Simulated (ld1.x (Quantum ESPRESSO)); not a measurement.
# Pseudopotential generation for Tm: TM, PBEsol, part 2 of 2

Do these settings give a usable potential? It is generated, then checked for transferability, scattering, ghosts and hardness.

ld1.x (Quantum ESPRESSO) 7.5; PBEsol, scalar-relativistic. The steps go on from the part before.

## (3) Testing the new file in other configurations

The input, Tm.test.in:

```
 &input
   title='Tm', zed=69., rel=1, dft='PBESOL', iswitch=2,
   config='[Xe] 4f13 5d0 6s2 6p0'
 /
 &test
   file_pseudo='Tm.UPF', nconf=8,
   configts(1)='4f13 5d0 6s2 6p0',
   configts(2)='4f13 5d0 6s1 6p0',
   configts(3)='4f13 5d0 6s0 6p0',
   configts(4)='4f12 5d0 6s0 6p0',
   configts(5)='4f13 5d0 6s1 6p1',
   configts(6)='4f12 5d1 6s1 6p0',
   configts(7)='4f13 5d0 6s1.5 6p0',
   configts(8)='4f12 5d0 6s2 6p0'
 /
```

Started as:

```bash
ld1.x < Tm.test.in > Tm.test.out
```

Tm.test.out, the pseudopotential blocks, each with the warnings that came before it:

```text
     ---------------------- Testing the pseudopotential ----------------------

     Tm
     scalar relativistic calculation

     atomic number is 69.00   valence charge is 15.00
     dft =PBESOL   lsd =0 sic =0 latt =0  beta=0.20 tr2=1.0E-14
     mesh =1269 r(mesh) = 101.07810 xmin = -7.00 dx = 0.01250

     n l     nl             e AE (Ry)        e PS (Ry)    De AE-PS (Ry)
     4 3     4F   1(13.00)       -0.23060       -0.23059       -0.00001
     3 2     5D   1( 0.00)       -0.05901       -0.05901       -0.00000
     1 0     6S   1( 2.00)       -0.28605       -0.28605        0.00000
     2 1     6P   1( 0.00)       -0.08075       -0.08075       -0.00000

     eps = 1.5E-15  iter =  9

     Etot =  -27126.386792 Ry,  -13563.193396 Ha, -369073.294222 eV
     Etotps =  -216.094437 Ry,    -108.047219 Ha,   -2940.114597 eV

     Ekin =     472.110618 Ry,     236.055309 Ha,    6423.392183 eV
     Encl =    -464.331470 Ry,    -232.165735 Ha,   -6317.551489 eV
     Ehrt =     205.027338 Ry,     102.513669 Ha,    2789.539037 eV
     Ecxc =     -47.171014 Ry,     -23.585507 Ha,    -641.794338 eV
     (Ecc =     -13.212609 Ry,      -6.606304 Ha,    -179.766700 eV)
     Epseu=    -381.729908 Ry,    -190.864954 Ha,   -5193.699990 eV

     ---------------------- End of pseudopotential test ----------------------

     Warning: n=2, l=1 expected 0 nodes, found 1
     ---------------------- Testing the pseudopotential ----------------------

     Tm
     scalar relativistic calculation

     atomic number is 69.00   valence charge is 15.00
     dft =PBESOL   lsd =0 sic =0 latt =0  beta=0.20 tr2=1.0E-14
     mesh =1269 r(mesh) = 101.07810 xmin = -7.00 dx = 0.01250

     n l     nl             e AE (Ry)        e PS (Ry)    De AE-PS (Ry)
     4 3     4F   1(13.00)       -0.72063       -0.71928       -0.00136
     3 2     5D   1( 0.00)       -0.48335       -0.48500        0.00164
     1 0     6S   1( 1.00)       -0.67266       -0.67410        0.00144
     2 1     6P   1( 0.00)       -0.40139       -0.40139        0.00000

     eps = 2.7E-15  iter = 10

     Etot =  -27125.911259 Ry,  -13562.955630 Ha, -369066.824272 eV
     Etotps =  -215.618262 Ry,    -107.809131 Ha,   -2933.635899 eV
     dEtot_ae =       0.475533 Ry
     dEtot_ps =       0.476176 Ry,   Delta E=      -0.000643 Ry

     Ekin =     472.561535 Ry,     236.280768 Ha,    6429.527230 eV
     Encl =    -456.991353 Ry,    -228.495677 Ha,   -6217.684115 eV
     Ehrt =     198.017182 Ry,      99.008591 Ha,    2694.161017 eV
     Ecxc =     -46.882741 Ry,     -23.441371 Ha,    -637.872192 eV
     (Ecc =     -13.212609 Ry,      -6.606304 Ha,    -179.766700 eV)
     Epseu=    -382.322884 Ry,    -191.161442 Ha,   -5201.767839 eV

     ---------------------- End of pseudopotential test ----------------------

     ---------------------- Testing the pseudopotential ----------------------

     Tm
     scalar relativistic calculation

     atomic number is 69.00   valence charge is 15.00
     dft =PBESOL   lsd =0 sic =0 latt =0  beta=0.20 tr2=1.0E-14
     mesh =1269 r(mesh) = 101.07810 xmin = -7.00 dx = 0.01250

     n l     nl             e AE (Ry)        e PS (Ry)    De AE-PS (Ry)
     4 3     4F   1(13.00)       -1.29225       -1.29467        0.00242
     3 2     5D   1( 0.00)       -0.98175       -0.99125        0.00950  !
     1 0     6S   1( 0.00)       -1.09336       -1.10194        0.00857  !
     2 1     6P   1( 0.00)       -0.75031       -0.75031        0.00000

     eps = 2.8E-15  iter =  9

     Etot =  -27125.030639 Ry,  -13562.515320 Ha, -369054.842832 eV
     Etotps =  -214.733149 Ry,    -107.366575 Ha,   -2921.593333 eV
     dEtot_ae =       1.356152 Ry
     dEtot_ps =       1.361288 Ry,   Delta E=      -0.005136 Ry

     Ekin =     473.218941 Ry,     236.609470 Ha,    6438.471689 eV
     Encl =    -448.320731 Ry,    -224.160366 Ha,   -6099.714291 eV
     Ehrt =     190.279258 Ry,      95.139629 Ha,    2588.881192 eV
     Ecxc =     -46.584517 Ry,     -23.292258 Ha,    -633.814640 eV
     (Ecc =     -13.212609 Ry,      -6.606304 Ha,    -179.766700 eV)
     Epseu=    -383.326100 Ry,    -191.663050 Ha,   -5215.417283 eV

     ---------------------- End of pseudopotential test ----------------------

     Warning: n=1, l=0 expected 0 nodes, found 1
     Warning: n=4, l=3 expected 0 nodes, found 1
     ---------------------- Testing the pseudopotential ----------------------

     Tm
     scalar relativistic calculation

     atomic number is 69.00   valence charge is 15.00
     dft =PBESOL   lsd =0 sic =0 latt =0  beta=0.20 tr2=1.0E-14
     mesh =1269 r(mesh) = 101.07810 xmin = -7.00 dx = 0.01250

     n l     nl             e AE (Ry)        e PS (Ry)    De AE-PS (Ry)
     4 3     4F   1(12.00)       -2.63062       -2.84653        0.21591  !
     3 2     5D   1( 0.00)       -1.83583       -1.91451        0.07868  !
     1 0     6S   1( 0.00)       -1.74596       -1.74596        0.00000
     2 1     6P   1( 0.00)       -1.30062       -1.30062        0.00000

     eps = 5.4E-17  iter =  9

     Etot =  -27123.085688 Ry,  -13561.542844 Ha, -369028.380419 eV
     Etotps =  -212.692112 Ry,    -106.346056 Ha,   -2893.823609 eV
     dEtot_ae =       3.301104 Ry
     dEtot_ps =       3.402325 Ry,   Delta E=      -0.101221 Ry

     Ekin =     459.665907 Ry,     229.832953 Ha,    6254.073269 eV
     Encl =    -424.098168 Ry,    -212.049084 Ha,   -5770.149522 eV
     Ehrt =     170.616933 Ry,      85.308467 Ha,    2321.361635 eV
     Ecxc =     -44.768940 Ry,     -22.384470 Ha,    -609.112454 eV
     (Ecc =     -13.212609 Ry,      -6.606304 Ha,    -179.766700 eV)
     Epseu=    -374.107845 Ry,    -187.053923 Ha,   -5089.996537 eV

     ---------------------- End of pseudopotential test ----------------------

     BEWARE! Errors in PS-KS equations
     ---------------------- Testing the pseudopotential ----------------------

     Tm
     scalar relativistic calculation

     atomic number is 69.00   valence charge is 15.00
     dft =PBESOL   lsd =0 sic =0 latt =0  beta=0.20 tr2=1.0E-14
     mesh =1269 r(mesh) = 101.07810 xmin = -7.00 dx = 0.01250

     n l     nl             e AE (Ry)        e PS (Ry)    De AE-PS (Ry)
     4 3     4F   1(13.00)       -0.34462       -0.43247        0.08785  !
     3 2     5D   1( 0.00)       -0.13759       -0.04128       -0.09631  !
     1 0     6S   1( 1.00)       -0.34943       -0.62239        0.27296  !
     2 1     6P   1( 1.00)       -0.13165       -0.13165        0.00000

     eps = 7.7E-15  iter = 21

     Etot =  -27126.175295 Ry,  -13563.087647 Ha, -369070.416662 eV
     Etotps =   -19.588819 Ry,      -9.794410 Ha,    -266.519466 eV
     dEtot_ae =       0.211497 Ry
     dEtot_ps =     196.505618 Ry,   Delta E=    -196.294121 Ry

     Ekin =      -6.376211 Ry,      -3.188105 Ha,     -86.752766 eV
     Encl =       0.000000 Ry,       0.000000 Ha,       0.000000 eV
     Ehrt =       0.000000 Ry,       0.000000 Ha,       0.000000 eV
     Ecxc =     -13.212609 Ry,      -6.606304 Ha,    -179.766700 eV
     (Ecc =     -13.212609 Ry,      -6.606304 Ha,    -179.766700 eV)

     ---------------------- End of pseudopotential test ----------------------

     BEWARE! Errors in PS-KS equations
     Warning: n=3, l=2 expected 0 nodes, found 1
     ---------------------- Testing the pseudopotential ----------------------

     Tm
     scalar relativistic calculation

     atomic number is 69.00   valence charge is 15.00
     dft =PBESOL   lsd =0 sic =0 latt =0  beta=0.20 tr2=1.0E-14
     mesh =1269 r(mesh) = 101.07810 xmin = -7.00 dx = 0.01250

     n l     nl             e AE (Ry)        e PS (Ry)    De AE-PS (Ry)
     4 3     4F   1(12.00)       -1.19304       -0.19048       -1.00256  !
     3 2     5D   1( 1.00)       -0.59322       -0.00000       -0.59322  !
     1 0     6S   1( 1.00)       -0.73146       -0.12458       -0.60688  !
     2 1     6P   1( 0.00)       -0.43423       -0.43423        0.00000

     eps = 2.5E-15  iter = 69

     Etot =  -27125.495582 Ry,  -13562.747791 Ha, -369061.168694 eV
     Etotps =   -15.935400 Ry,      -7.967700 Ha,    -216.812163 eV
     dEtot_ae =       0.891210 Ry
     dEtot_ps =     200.159037 Ry,   Delta E=    -199.267827 Ry

     Ekin =      13.873852 Ry,       6.936926 Ha,     188.763369 eV
     Encl =     -16.128310 Ry,      -8.064155 Ha,    -219.436830 eV
     Ehrt =       0.368442 Ry,       0.184221 Ha,       5.012911 eV
     Ecxc =     -14.049384 Ry,      -7.024692 Ha,    -191.151612 eV
     (Ecc =     -13.212609 Ry,      -6.606304 Ha,    -179.766700 eV)

     ---------------------- End of pseudopotential test ----------------------

     ---------------------- Testing the pseudopotential ----------------------

     Tm
     scalar relativistic calculation

     atomic number is 69.00   valence charge is 15.00
     dft =PBESOL   lsd =0 sic =0 latt =0  beta=0.20 tr2=1.0E-14
     mesh =1269 r(mesh) = 101.07810 xmin = -7.00 dx = 0.01250

     n l     nl             e AE (Ry)        e PS (Ry)    De AE-PS (Ry)
     4 3     4F   1(13.00)       -0.46413       -0.46313       -0.00100
     3 2     5D   1( 0.00)       -0.25995       -0.26031        0.00036
     1 0     6S   1( 1.50)       -0.47389       -0.47424        0.00035
     2 1     6P   1( 0.00)       -0.23477       -0.23477        0.00000

     eps = 1.5E-15  iter = 10

     Etot =  -27126.197433 Ry,  -13563.098716 Ha, -369070.717867 eV
     Etotps =  -215.904947 Ry,    -107.952473 Ha,   -2937.536452 eV
     dEtot_ae =       0.189359 Ry
     dEtot_ps =       0.189490 Ry,   Delta E=      -0.000132 Ry

     Ekin =     472.312143 Ry,     236.156072 Ha,    6426.134078 eV
     Encl =    -460.841166 Ry,    -230.420583 Ha,   -6270.063487 eV
     Ehrt =     201.635340 Ry,     100.817670 Ha,    2743.388553 eV
     Ecxc =     -47.030332 Ry,     -23.515166 Ha,    -639.880258 eV
     (Ecc =     -13.212609 Ry,      -6.606304 Ha,    -179.766700 eV)
     Epseu=    -381.980932 Ry,    -190.990466 Ha,   -5197.115338 eV

     ---------------------- End of pseudopotential test ----------------------

     BEWARE! Errors in PS-KS equations
     ---------------------- Testing the pseudopotential ----------------------

     Tm
     scalar relativistic calculation

     atomic number is 69.00   valence charge is 15.00
     dft =PBESOL   lsd =0 sic =0 latt =0  beta=0.20 tr2=1.0E-14
     mesh =1269 r(mesh) = 101.07810 xmin = -7.00 dx = 0.01250

     n l     nl             e AE (Ry)        e PS (Ry)    De AE-PS (Ry)
     4 3     4F   1(12.00)       -1.35680       -1.86718        0.51038  !
     3 2     5D   1( 0.00)       -0.69590       -0.69590        0.00000
     1 0     6S   1( 2.00)       -0.79706       -0.79706        0.00000
     2 1     6P   1( 0.00)       -0.47840       -0.47840        0.00000

     eps = 1.8E-22  iter =  6

     Etot =  -27125.615880 Ry,  -13562.807940 Ha, -369062.805430 eV
     Etotps =   -37.212838 Ry,     -18.606419 Ha,    -506.306454 eV
     dEtot_ae =       0.770912 Ry
     dEtot_ps =     178.881599 Ry,   Delta E=    -178.110687 Ry

     Ekin =     -24.000229 Ry,     -12.000115 Ha,    -326.539755 eV
     Encl =       0.000000 Ry,       0.000000 Ha,       0.000000 eV
     Ehrt =       0.000000 Ry,       0.000000 Ha,       0.000000 eV
     Ecxc =     -13.212609 Ry,      -6.606304 Ha,    -179.766700 eV
     (Ecc =     -13.212609 Ry,      -6.606304 Ha,    -179.766700 eV)

     ---------------------- End of pseudopotential test ----------------------
```

3 tests gave no usable energy difference (4f13 5d0 6s1 6p1; 4f12 5d1 6s1 6p0; 4f12 5d0 6s2 6p0).

The tests as a table, with energies relative to 4f13 5d0 6s2 6p0. A star marks tests that logged a warning.

| valence configuration | charge | ΔE all-electron (eV) | error AE − PS (meV) |
| --- | --- | --- | --- |
| 4f13 5d0 6s1 6p0 * | +1 | 6.470 | -8.7 |
| 4f13 5d0 6s0 6p0 | +2 | 18.451 | -70 |
| 4f12 5d0 6s0 6p0 * | +3 | 44.914 | -1377 |
| 4f13 5d0 6s1.5 6p0 | +0.5 | 2.576 | -1.8 |

## (4) Logarithmic derivatives

Taken from the files of the generation run. The phase is arctan(r·u′/u) with u = r·R, unwrapped, with energies in Ry. A pole is an energy at which the radial function vanishes at the test radius. The pseudo phase is shifted by a multiple of π to meet the all-electron one at the reference energy. Levels narrower than the energy grid can be missing from the poles. The last column is the largest difference on the grid between −1 and +1 Ry.

```tsv
channel	radius (bohr)	reference (Ry)	poles AE	poles PS	window around the reference with phases within 0.05 rad (Ry)	largest difference near zero (rad)
s	4.53	-0.29	0.11, 2.73	0.10, 2.42	below 0.9	0.035
p	4.53	-0.08	-1.97, 0.70, 3.55	-0.25, 0.72, 3.34	-0.2 to 2.0	3.137
d	4.53	-0.06	0.11, 1.89	0.11, 1.89, 4.98	below 3.1	0.007
f	4.53	-0.23	-0.23, 1.53, 3.85	-0.23, 1.55, 4.04	below 2.2	0.018
```

Phases (rad) along the scan:

| E (Ry) | p AE | p PS | f AE | f PS |
| --- | --- | --- | --- | --- |
| -2.00 | 1.369 | 1.403 | 1.425 | 1.425 |
| -1.52 | -1.766 | 1.373 | 1.408 | 1.408 |
| -1.04 | -1.819 | 1.319 | 1.382 | 1.382 |
| -0.56 | -1.954 | 1.180 | 1.339 | 1.339 |
| -0.08 | -3.015 | -3.015 | -1.881 | -1.881 |
| 0.40 | -4.572 | -4.563 | -2.201 | -2.198 |
| 0.88 | -4.768 | -4.759 | -4.170 | -4.156 |
| 1.36 | -4.922 | -4.908 | -4.652 | -4.645 |
| 1.84 | -5.601 | -5.583 | -4.809 | -4.797 |
| 2.32 | -7.535 | -7.570 | -5.124 | -5.041 |
| 2.80 | -7.749 | -7.771 | -7.455 | -7.258 |
| 3.28 | -7.825 | -7.846 | -7.756 | -7.723 |
| 3.76 | -7.874 | -7.904 | -7.841 | -7.819 |
| 4.24 | -7.923 | -7.983 | -7.902 | -7.876 |
| 4.72 | -7.999 | -8.246 | -7.986 | -7.934 |

## (5) Cutoff and ghost test in a Bessel basis

This step uses the generator's waves and projectors in a separate script. Basis: spherical Bessel functions vanishing at 20 bohr, q² up to the cutoff; potential fixed at the reference.

All-electron valence levels (Ry): 6s -0.2861, 6p -0.0808, 4f -0.2306, 5d -0.0590. The lowest levels of each channel (Ry) by cutoff; the last column sums, over occupied levels, occupation times the distance from the level at 400 Ry. A positive value at high cutoff is not a bound level.

| cutoff (Ry) | s #1 | s #2 | p #1 | p #2 | f #1 | d #1 | Σ f·Δε (mRy) |
| --- | --- | --- | --- | --- | --- | --- | --- |
| 8 | -1.7510 | -0.2851 | -0.0807 | 0.0493 | 0.0987 | -0.0208 | 4278.7 |
| 15 | -2.1889 | -0.2860 | -0.2074 | -0.0807 | 0.0987 | -0.0526 | 4276.8 |
| 25 | -2.2098 | -0.2860 | -0.2422 | -0.0807 | 0.0987 | -0.0589 | 4276.7 |
| 40 | -2.2102 | -0.2860 | -0.2425 | -0.0807 | 0.0987 | -0.0590 | 4276.7 |
| 55 | -2.2103 | -0.2860 | -0.2427 | -0.0807 | 0.0987 | -0.0590 | 4276.7 |
| 90 | -2.2103 | -0.2860 | -0.2427 | -0.0807 | 0.0987 | -0.0590 | 4276.7 |
| 120 | -2.2103 | -0.2860 | -0.2427 | -0.0807 | 0.0987 | -0.0590 | 4276.6 |
| 180 | -2.2103 | -0.2860 | -0.2427 | -0.0807 | 0.0680 | -0.0590 | 3878.2 |
| 260 | -2.2103 | -0.2860 | -0.2427 | -0.0807 | -0.2255 | -0.0590 | 62.5 |
| 300 | -2.2103 | -0.2860 | -0.2427 | -0.0807 | -0.2298 | -0.0590 | 5.7 |
| 400 | -2.2103 | -0.2860 | -0.2427 | -0.0807 | -0.2303 | -0.0590 | 0.0 |

The sum stays within 10 mRy from 300 Ry and within 1 mRy only somewhere over 300 Ry. The sum leaves out empty levels, which can need more. Ghost test: ghost states, bound below the all-electron valence or empty levels of the same l: s at -30.1 eV, p at -3.3 eV.

## (6) Outcome

The summary covers parts 1 to 2.

```
                                                quantity                                                                               value
               cutoffs for 10 and 1 mRy, occupied levels                                                              300 Ry and over 300 Ry
                                            bound ghosts                                                       s at -30.07 eV, p at -3.30 eV
                            largest test error (AE − PS)  -1377 meV, for 4f12 5d0 6s0 6p0 (one of 5 tests with a warning) (3 tests unsolved)
largest phase difference near zero energy, channels read                                                                           3.137 rad
```

In words: A bound ghost (s, p) makes it unfit for use: electrons can fall into a state that the atom doesn't have. The worst unpolarised test, 4f12 5d0 6s0 6p0, is off by 1377 meV on 44.9 eV; by total energies transferability rates as poor. Of the tests 3 gave no usable energy difference, which is a warning in itself. The potential is very hard: the looser tolerance needs 300 Ry. The tighter tolerance needs over 300 Ry, and converged work needs a cutoff nearer that. The slowest occupied level is 4f: taken alone it needs 300 Ry to come within 1 mRy, against 8 Ry for 6s. Near zero energy the largest phase difference among the channels read is 3.14 rad, in the p channel. A step near π is an extra or missing state, not a misfit of shape. The pseudo curves have a pole with no partner nearby in the atom's: p at -0.25 Ry. All of this concerns the isolated atom, not yet a solid.

Timing: the calculation behind this needed 2.4 s (wall time) on one thread of Arm Neoverse V2. The machine was shared with other jobs.
